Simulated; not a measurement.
# Ga2B: a trial structure relaxed, part 3 of 3

Where does this trial cell of Ga2B go when cell and atoms are let free?

DFT PBE, scalar-relativistic, plane waves, PAW. Earlier steps stand in the parts before.

## Step 6: Summary of results

What follows sums up all 3 parts. Changes of volume or cell count from the first structure of part 1.

```
                              quantity                                                                       value
symmetry at the end (tolerance 0.05 Å)                                                space group P6/mmm (No. 191)
                     conventional cell  a = 4.418 Å, b = 4.418 Å, c = 2.628 Å, α = 90.00°, β = 90.00°, γ = 120.00°
                                volume                                                               14.81 Å³/atom
              energy over the elements                                                               +0.95 eV/atom
                       gap on the mesh                                                                none (metal)
```

What this shows: The space group P6/mmm (No. 191) is kept, and the volume per atom grows by 2.9 % from the first guess. With a positive formation energy it can't be a ground state. No finished test with a distortion of lower symmetry is shown, so the end may be a saddle point.

Wall times with 3 atoms in the input, where recorded: PBE single point, 1.7 s; PBE cell relaxation (3 runs), 8.8 to 57 s each. They ran on one thread of Arm Neoverse V2. The times give a sense of scale, and aren't a controlled comparison. The hosts were shared, so the times are rough. The program was a development build.
